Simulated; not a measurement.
# VCuO3: a trial structure relaxed, part 3 of 4

Aim: relax VCuO3 from this start, hexagonal perovskite (2H) type (P6_3/mmc, No. 194), and see where it ends.

DFT PBE, scalar-relativistic, plane waves, PAW.

## Step 4: Coarse relaxation

Contents of input.yaml:

```yaml
crystal:
  lattice:
    - [4.7623717013, 0.0, 0.0]
    - [-2.3811858507, 4.1243348756, 0.0]
    - [0.0, 0.0, 5.2795460422]
  atoms:
    - { symbol: V, position: [0.3333333333, 0.6666666667, 0.75], spin: 2.32 }
    - { symbol: V, position: [0.6666666667, 0.3333333333, 0.25], spin: 2.32 }
    - { symbol: Cu, position: [0.0, 0.0, 0.5], spin: -0.18 }
    - { symbol: Cu, position: [0.0, 0.0, 0.0], spin: -0.18 }
    - { symbol: O, position: [0.1717643561, 0.3435287122, 0.25] }
    - { symbol: O, position: [0.8282356439, 0.1717643561, 0.75] }
    - { symbol: O, position: [0.8282356439, 0.6564712878, 0.75] }
    - { symbol: O, position: [0.1717643561, 0.8282356439, 0.25] }
    - { symbol: O, position: [0.6564712878, 0.8282356439, 0.25] }
    - { symbol: O, position: [0.3435287122, 0.1717643561, 0.75] }
basis:
  ecutwfc: 420
kpoints:
  mp_grid: { grid: [6, 6, 4] }
hamiltonian:
  xc: pbe
scf:
  occupations: { method: gaussian, width: 0.1 }
  lower_state_search: "off"
output:
  forces: true
  stress: true
  eigenvalues: true
  populations: true
magnetization:
  spin_polarized: true
relax:
  adjacent_minimum: "off"
  f_tol: 0.04
  max_steps: 70
  cell: { stress_tol: 0.4 }
```

Run with:

```sh
dft run input.yaml --threads 1 --pin off --max-ram 2560MiB --backend cpu --events-out ev --progress --plain --runs-dir out
```

The log of the run:

```text
Warning: RAYON_NUM_THREADS=1 ignored (pool sized by the plan → 1); use --threads N
Engine: dft, aarch64-unknown-linux-gnu
Pseudopotentials: kind: paw
Pseudopotential: V, paw, valence charge 13, recommended cutoff 420 eV (normal), V.paw
Pseudopotential: Cu, paw, valence charge 19, recommended cutoff 420 eV (normal), Cu.paw
Pseudopotential: O, paw, valence charge 6, recommended cutoff 420 eV (normal), O.paw
Functional definition: PBE
  parameter kappa = 0.804
  parameter beta = 0.06672455060314922
  exchange = pbe_x(kappa = kappa, mu = beta*pi^2/3)
  correlation = pbe_c(beta = beta)
Crystal: 10 atoms, lattice volume = 103.699 Å³
Basis set: ecut = 420 eV, 2003 PW (Γ), exchange–correlation on 64×64×72 points (8 copies of the dense FFT grid, shifted against one another)
Bands: 63, of which v1, the nominal top of the filled ones, is band 50 counted from 1 (49 counted from 0)
Symmetry: 24 space group operations
Space group: P63/mmc (ITA 194), of the structure as read, at distance tolerance 4.7e-5 Å
Magnetic group: BNS 194.263 (UNI 1493), of the structure as read, at distance tolerance 4.7e-5 Å
k-points: 21 of 144
Non-local potential: V, projectors of the file, l = 0: 3, l = 1: 2, l = 2: 3, l = 3: 1
Non-local potential: Cu, projectors of the file, l = 0: 3, l = 1: 2, l = 2: 3, l = 3: 1
Non-local potential: O, projectors of the file, l = 0: 2, l = 1: 2, l = 2: 1
PAW form: soft (Blöchl's): semilocal exchange-correlation on the pseudo side does not see the compensation charge
PAW one-centre angular grid: V, 590 points (default); XC on 64 Gauss nodes
PAW one-centre angular grid: Cu, 590 points (default); XC on 64 Gauss nodes
PAW one-centre angular grid: O, 110 points (default); XC on 64 Gauss nodes
Initial density: superposition of atomic densities (chi_scale 0.1, normalization cell, long waves kept (reshape's long-wave potential 0.01 eV rms))
Starting moments: Σ|m| = 5 μB on 4 of 10 sites
Initial wavefunctions: pseudopotential atomic-orbital guess
Functional: x = pbe(κ = 0.804, μ = 0.2195149727645171), c = pbe(β = 0.06672455060314922)
SCF iter   1: F=—  HF=-22475.654921 eV  |F-HF|=—  |Δ(HF+E_count)|=         —  Δρ=2.05e-1 (↑2.05e-1 ↓1.28e-1)  dr2=1.43e2  dr2_m=2.63e0  M=6.906 μB ∫|m|=7.378 μB  β_m=0.30  ethr=3.10e-3  ⟨swp⟩=5.7  Hψ=8651  notcnv=0
preconditioner: auto → Kerker (q_TF=auto, 2.712 Å⁻¹)  [metal: Δε(μ)=0.002 eV  Ē_g=7.774 eV  σ=0.100 eV  W_gap=0.01  n_scr=28 (ndim 8)  ℏωp=30.1 eV  f_vac=0.000  D(μ)=8.90/eV (n_scr^D=108)]
spin=Collinear: Kerker preconditioning applied to the charge; magnetization (m = ρ↑ − ρ↓) channel mixes plain (no charge-response kernel on spin).
SCF iter   2: F=—  HF=-22476.727837 eV  |F-HF|=—  |Δ(HF+E_count)|=    1.07e0  Δρ=2.51e-1 (↑2.51e-1 ↓1.08e-1)  dr2=1.35e2  dr2_m=1.08e1  M=0.000 μB ∫|m|=0.766 μB  β_m=0.30  ethr=3.10e-3  ⟨swp⟩=3.4  Hψ=5695  notcnv=0  defer=117
preconditioner: auto → Resta (q_TF=auto, 2.712 Å⁻¹)  ε∞=9.6  [insulator: Δε(μ)=0.567 eV  Ē_g=10.233 eV  σ=0.100 eV  W_gap=1.00  n_scr=28 (ndim 8)  ℏωp=30.1 eV  f_vac=0.000  D(μ)=0.00/eV (n_scr^D=0)  ε∞_Penn≈9.6]
spin=Collinear: Resta preconditioning applied to the charge; magnetization (m = ρ↑ − ρ↓) channel mixes plain (no charge-response kernel on spin).
SCF iter   3: F=—  HF=-22467.142996 eV  |F-HF|=—  |Δ(HF+E_count)|=    9.58e0  Δρ=5.62e-2 (↑5.62e-2 ↓3.54e-2)  dr2=3.56e0  dr2_m=9.02e-1  M=4.707 μB ∫|m|=5.745 μB  β_m=1.00  ethr=3.10e-3  ⟨swp⟩=3.3  Hψ=5633  notcnv=0  defer=195
SCF iter   4: F=—  HF=-22467.405341 eV  |F-HF|=—  |Δ(HF+E_count)|=   2.62e-1  Δρ=2.58e-2 (↑2.58e-2 ↓1.63e-2)  dr2=1.08e0  dr2_m=5.08e-2  M=4.672 μB ∫|m|=6.071 μB  β_m=1.00  ethr=3.10e-3  ⟨swp⟩=2.4  Hψ=3413  notcnv=0  defer=169
SCF iter   5: F=—  HF=-22467.616509 eV  |F-HF|=—  |Δ(HF+E_count)|=   2.11e-1  Δρ=1.97e-2 (↑1.97e-2 ↓7.34e-3)  dr2=4.20e-1  dr2_m=1.13e-1  M=4.105 μB ∫|m|=5.654 μB  β_m=0.30  ethr=1.08e-3  ⟨swp⟩=2.3  Hψ=3558  notcnv=0  defer=177
Mixer restart at iter 5: flushing history
spin-set hold released at iteration 5 (site moments contracting): the magnetisation degrees of freedom join the quasi-Newton model from the next iteration; the mixer history was flushed
SCF iter   6: F=—  HF=-22467.742919 eV  |F-HF|=—  |Δ(HF+E_count)|=   1.26e-1  Δρ=1.94e-2 (↑1.94e-2 ↓1.02e-2)  dr2=9.04e-1  dr2_m=3.64e-2  M=4.618 μB ∫|m|=6.220 μB  β_m=0.27  ethr=4.20e-4  ⟨swp⟩=2.1  Hψ=3339  notcnv=0  defer=183
SCF iter   7: F=—  HF=-22467.750504 eV  |F-HF|=—  |Δ(HF+E_count)|=   7.58e-3  Δρ=1.91e-2 (↑1.91e-2 ↓8.96e-3)  dr2=5.64e-1  dr2_m=9.16e-2  M=3.976 μB ∫|m|=5.645 μB  β_m=0.13  ethr=4.20e-4  ⟨swp⟩=2.0  Hψ=3014  notcnv=0  defer=183
SCF iter   8: F=—  HF=-22467.769006 eV  |F-HF|=—  |Δ(HF+E_count)|=   1.85e-2  Δρ=9.94e-3 (↑9.94e-3 ↓3.94e-3)  dr2=9.81e-2  dr2_m=2.79e-2  M=4.150 μB ∫|m|=5.809 μB  β_m=0.10  ethr=4.20e-4  ⟨swp⟩=2.0  Hψ=3006  notcnv=0  defer=177
SCF iter   9: F=—  HF=-22467.809800 eV  |F-HF|=—  |Δ(HF+E_count)|=   4.08e-2  Δρ=6.16e-3 (↑6.16e-3 ↓2.76e-3)  dr2=3.70e-2  dr2_m=1.07e-2  M=4.151 μB ∫|m|=5.867 μB  β_m=0.24  ethr=9.81e-5  ⟨swp⟩=1.6  Hψ=2788  notcnv=0  defer=181
SCF iter  10: F=—  HF=-22467.834435 eV  |F-HF|=—  |Δ(HF+E_count)|=   2.46e-2  Δρ=1.74e-3 (↑1.74e-3 ↓1.22e-3)  dr2=3.34e-3  dr2_m=1.34e-3  M=4.114 μB ∫|m|=5.942 μB  β_m=0.46  ethr=3.70e-5  ⟨swp⟩=2.5  Hψ=4348  notcnv=0  defer=179
SCF iter  11: F=—  HF=-22467.835410 eV  |F-HF|=—  |Δ(HF+E_count)|=   9.75e-4  Δρ=9.97e-4 (↑9.97e-4 ↓6.59e-4)  dr2=7.77e-4  dr2_m=5.09e-4  M=4.079 μB ∫|m|=5.968 μB  β_m=0.68  ethr=3.34e-6  ⟨swp⟩=2.3  Hψ=4105  notcnv=0  defer=180
SCF iter  12: F=—  HF=-22467.835921 eV  |F-HF|=—  |Δ(HF+E_count)|=   5.11e-4  Δρ=1.63e-3 (↑1.63e-3 ↓4.13e-4)  dr2=4.10e-3  dr2_m=4.17e-4  M=4.066 μB ∫|m|=6.010 μB  β_m=0.84  ethr=7.77e-7  ⟨swp⟩=2.0  Hψ=3821  notcnv=0  defer=178  recentre
SCF iter  13: F=—  HF=-22467.835988 eV  |F-HF|=—  |Δ(HF+E_count)|=   6.69e-5  Δρ=7.60e-4 (↑7.60e-4 ↓7.18e-4)  dr2=1.65e-3  dr2_m=1.42e-4  M=3.994 μB ∫|m|=6.019 μB  β_m=0.92  ethr=7.77e-7  ⟨swp⟩=2.0  Hψ=3757  notcnv=0  defer=178
SCF iter  14: F=—  HF=-22467.835974 eV  |F-HF|=—  |Δ(HF+E_count)|=   1.39e-5  Δρ=2.78e-4 (↑1.93e-4 ↓2.78e-4)  dr2=1.53e-4  dr2_m=6.70e-6  M=3.991 μB ∫|m|=6.048 μB  β_m=0.96  ethr=7.77e-7  ⟨swp⟩=1.1  Hψ=2465  notcnv=0  defer=178
SCF iter  15: F=—  HF=-22467.835976 eV  |F-HF|=—  |Δ(HF+E_count)|=   1.90e-6  Δρ=2.18e-4 (↑2.18e-4 ↓8.22e-5)  dr2=8.39e-5  dr2_m=6.19e-6  M=3.990 μB ∫|m|=6.059 μB  β_m=0.98  ethr=1.53e-7  ⟨swp⟩=2.3  Hψ=3563  notcnv=0  defer=178
SCF iter  16: F=—  HF=-22467.836012 eV  |F-HF|=—  |Δ(HF+E_count)|=   3.53e-5  Δρ=1.81e-4 (↑1.81e-4 ↓1.11e-4)  dr2=7.63e-5  dr2_m=2.69e-6  M=3.987 μB ∫|m|=6.063 μB  β_m=0.93  ethr=8.39e-8  ⟨swp⟩=1.0  Hψ=2543  notcnv=0  defer=183
SCF iter  17: F=—  HF=-22467.836008 eV  |F-HF|=—  |Δ(HF+E_count)|=   3.19e-6  Δρ=8.40e-5 (↑8.40e-5 ↓2.93e-5)  dr2=1.46e-5  dr2_m=1.28e-6  M=3.984 μB ∫|m|=6.064 μB  β_m=0.74  ethr=7.63e-8  ⟨swp⟩=1.3  Hψ=2498  notcnv=0  defer=183
SCF iter  18: F=—  HF=-22467.836008 eV  |F-HF|=—  |Δ(HF+E_count)|=   7.98e-7  Δρ=1.38e-5 (↑1.38e-5 ↓1.07e-5)  dr2=4.60e-7  dr2_m=2.73e-8  M=3.981 μB ∫|m|=6.063 μB  β_m=0.87  ethr=1.46e-8  ⟨swp⟩=1.1  Hψ=2472  notcnv=0  defer=183
SCF iter  19: F=-22467.836008 eV  HF=-22467.836008 eV  |F-HF|=1.01e-8  |Δ(HF+E_count)|=   8.15e-9  Δρ=2.49e-6 (↑2.49e-6 ↓1.90e-6)  dr2=1.71e-8  dr2_m=1.44e-9  M=3.981 μB ∫|m|=6.063 μB  ethr=1.00e-10  ⟨swp⟩=8.8  Hψ=9687  notcnv=0
SCF 1 converged in 19 iterations: F = -22467.836008 eV  dr2 = 1.71e-8
relax step   1: F+E_penalty+E_count = -22467.83600757 eV  Δ(F+E_penalty+E_count) = +0.000e0 eV  max|allowed force component| = 7.763e-2 eV/Å  Δτ_max = 0.0000 Å  P = +0.045 GPa  Ω = 103.699 Å³  (19 SCF iters, dr2 threshold 1.00e-7 eV, accepted)
[... 18 lines left out ...]
relax step   2: F+E_penalty+E_count = -22467.83778721 eV  Δ(F+E_penalty+E_count) = -1.780e-3 eV  max|allowed force component| = 2.219e-2 eV/Å  Δτ_max = 0.0029 Å  P = +0.203 GPa  Ω = 103.484 Å³  energy of the carried Pulay correction = +1.006e-3 eV  (10 SCF iters, dr2 threshold 3.77e-7 eV, accepted)
[... 10 lines left out ...]
relax step   3: F+E_penalty+E_count = -22467.83685190 eV  Δ(F+E_penalty+E_count) = +9.353e-4 eV  max|allowed force component| = 2.221e-2 eV/Å  Δτ_max = 0.0000 Å  P = +0.187 GPa  Ω = 103.484 Å³  stress off target by 3.21e-1 GPa  SCF on the basis re-selected at this cell (its energy is not comparable with the rows above)  (5 SCF iters)
basis re-selected at this cell: Δ(F+E_penalty+E_count) = +9.353e-4 eV, ΔP = -0.016 GPa vs the last step (what re-selecting the basis moved, of the pressure what is left beyond the Pulay correction that the steps carried, after the strain that the cell walked since its last selection, with what the two solves' SCF thresholds leave and, on support functions, any second-order correction that the steps lacked; it is no measure of the basis error at this ecutwfc). This SCF's stress stands 3.21e-1 GPa from its target on what of the cell is left free (relax.cell.stress_tol is 4.00e-1 GPa) and its largest allowed force component is 2.22e-2 eV/Å (relax.f_tol is 4.00e-2 eV/Å): within both
SCF converged after 5 iterations
Magnetization: 3.9912 μB (51.9956 up, 48.0044 down)
Absolute magnetization: 6.0373 μB (∫|ρ↑−ρ↓|, with the PAW one-centre terms)
Spin contamination: 0.7240 ħ² per cell (⟨S²⟩ above its minimum at these occupations)
Per-site moments (μB) at R_I (Å): [(2.107387884578605, 0.9815203576326796), (2.1073878845786056, 0.9815203576326796), (-0.17523527153486018, 0.7991416947326457), (-0.1752352715348603, 0.7991416947326458), (-0.10401828936813184, 0.7991416947326458), (-0.10401828936813183, 0.7991416947326458), (-0.10401828936813162, 0.7991416947326457), (-0.10401828936813173, 0.799141694732646), (-0.10401828936813215, 0.7991416947326458), (-0.1040182893681321, 0.7991416947326457)]
Free energy (F): -22467.836852 eV
Harris-Foulkes:  -22467.836852 eV  (|F-HF|=4.05e-9)
Internal energy: -22467.794335 eV  (E = F + TS)
E sigma→0 (E₀):  -22467.815594 eV
Entropy (-TS):   -0.042517 eV (-4.252 meV/atom)
Fermi energy:    11.276372 eV
--- Per-component energies (eV) ---
  E_band       = -1320.764372
  E_kinetic    = 2293.075204
  E_local      = -14523.815655  (includes V_loc(G=0)·N_el)
  E_nonlocal   = 971.644977
  E_hartree    = 6264.765901
  E_xc         = -874.913766
  E_vxc        = -1116.300676  (∫ρ·V_xc dr)
  E_paw        = -6479.279102  (= ΣΔE_a)
  E_vpaw       = -1474.918662  (= ΣTr[D̂ρ^β])
  E_aug_tail   = 0.015241  (compensation charges beyond the density's cutoff)
  E_ewald      = -10119.287135
  E_smearing   = -0.042517  (= −TS)
  E_closure    = -0.000000  (closes the sum)
  Σ components = -22467.836852   (vs F -22467.836852, Δ=0.00e0)
--- Forces (eV/Å), atoms counted from 1 ---
  atom   1  V      0.00000000     0.00000000     0.00000000
  atom   2  V     -0.00000000    -0.00000000    -0.00000000
  atom   3  Cu     0.00000000     0.00000000    -0.00000000
  atom   4  Cu     0.00000000    -0.00000000     0.00000000
  atom   5  O     -0.00000000     0.02221462    -0.00000000
  atom   6  O     -0.01923843     0.01110731     0.00000000
  atom   7  O      0.00000000    -0.02221462     0.00000000
  atom   8  O      0.01923843    -0.01110731    -0.00000000
  atom   9  O     -0.01923843    -0.01110731    -0.00000000
  atom  10  O      0.01923843     0.01110731     0.00000000
  max |Σ_I F_I| component: 5.38e-17 eV/Å
--- Stress (GPa, compression-positive) ---
        0.120650       0.000000       0.000000
        0.000000       0.120650      -0.000000
        0.000000      -0.000000       0.321162
  P = ⅓ Tr σ = 0.1875 GPa (1.875 kbar)
--- Band table (eV; the first three rows and the last of 42) ---
  k-point 0 ↑: bands = ["-102.2856", "-102.2826", "-59.7970", "-59.7549", "-59.5797", "-59.5797", "-59.5754", "-59.5754", "-54.4458", "-54.4445", "-28.2920", "-28.2920", "-28.2864", "-28.2864", "-28.2119", "-28.1998", "-8.7757", "-7.8506", "-6.3128", "-6.3128", "-6.2868", "-6.2868", "3.4220", "4.0668", "4.7664", "4.8259", "4.8259", "5.8605", "5.8605", "6.4249", "6.4249", "7.3063", "7.3063", "7.5884", "7.5884", "7.7741", "7.7741", "8.0277", "8.1937", "8.5699", "9.1374", "9.1374", "9.9367", "10.1002", "10.1002", "10.2903", "10.6863", "10.6863", "10.8129", "10.8129", "11.0627", "11.0627", "11.0748", "11.1041", "11.1041", "11.5559", "11.8144", "11.8144", "12.3192", "12.3192", "13.7031", "16.2536", "18.7300"]
[... 3 lines left out ...]
--- Relaxed structure (2 steps of the walk, 2 accepted, 1 SCFs on fresh bases) ---
  F+E_penalty+E_count = -22467.83685190 eV   max|allowed force component| = 2.221e-2 eV/Å   (the final SCF, on the basis selected at the relaxed cell)
  cell:  # Å, volume = 103.4845 Å³
    - [4.758039081248256, 2.884128338931727e-11, 0.0]
    - [-2.3790195406491055, 4.12058271654574, 0.0]
    - [0.0, 0.0, 5.278231957398819]
  atoms:
    - { symbol: V, position: [0.33333333333333326, 0.6666666666666666, 0.75] }
    - { symbol: V, position: [0.6666666666666667, 0.33333333333333326, 0.25] }
    - { symbol: Cu, position: [3.3985567252510824e-20, 3.154551330630408e-20, 0.5] }
    - { symbol: Cu, position: [3.3985567252510824e-20, 3.154551330630408e-20, 0.0] }
    - { symbol: O, position: [0.17211545421612118, 0.34423090843224236, 0.25] }
    - { symbol: O, position: [0.8278845457838787, 0.17211545421612112, 0.75] }
    - { symbol: O, position: [0.8278845457838788, 0.6557690915677575, 0.75] }
    - { symbol: O, position: [0.17211545421612107, 0.8278845457838786, 0.25] }
    - { symbol: O, position: [0.6557690915677575, 0.8278845457838786, 0.25] }
    - { symbol: O, position: [0.34423090843224236, 0.17211545421612118, 0.75] }
--- Löwdin populations: 10 sites ---
  site symbol       q [e]    m [muB]
     0      V     11.7572     2.5105
     1      V     11.7572     2.5105
     2     Cu     17.7521    -0.1454
     3     Cu     17.7521    -0.1454
     4      O      6.7474    -0.1263
     5      O      6.7474    -0.1263
     6      O      6.7474    -0.1263
     7      O      6.7474    -0.1263
     8      O      6.7474    -0.1263
     9      O      6.7474    -0.1263
  spilling = 0.004967 (of n_electrons = 100.000000)
```

Run time: 82 s. Hardware: 1 thread of Arm Neoverse V1, shared host; peak memory 0.54 GiB.

Relaxation path:

```
step  energy from step 1 (eV/cell)  largest force component (eV/Å)  pressure (GPa)  volume (Å³)
   1                        0.0000                          0.0776            0.05       103.70
   2                       -0.0018                          0.0222            0.20       103.48
   3                       -0.0008                          0.0222            0.19       103.48
```

Step 1 is the start. Step 3 repeats the geometry before it on a plane-wave basis chosen anew for that cell, so its energy need not be comparable with the rows above.

|  | before | after | change |
| --- | --- | --- | --- |
| a (Å) | 4.762 | 4.758 | -0.1 % |
| b (Å) | 4.762 | 4.758 | -0.1 % |
| c (Å) | 5.280 | 5.278 | 0.0 % |
| volume (Å³/atom) | 10.37 | 10.35 | -0.2 % |
| shortest distance (Å) | 1.936 | 1.937 | 0.0 % |
| space group (0.01 Å) | P6_3/mmc | P6_3/mmc | same |

The run keeps the 24 symmetry operations of the start, so it could not have lowered the symmetry.

Site by site:

```csv
atom,moment in the atom's sphere (μB),Löwdin electrons
V1,2.11,11.76
V2,2.11,11.76
Cu3,-0.18,17.75
Cu4,-0.18,17.75
O5,-0.10,6.75
O6,-0.10,6.75
O7,-0.10,6.75
O8,-0.10,6.75
O9,-0.10,6.75
O10,-0.10,6.75
```

The Löwdin counts miss 0.50 of the 100 electrons, which the atomic orbitals do not span, so they are no charges.

(Part 3 of 4 ends here.)
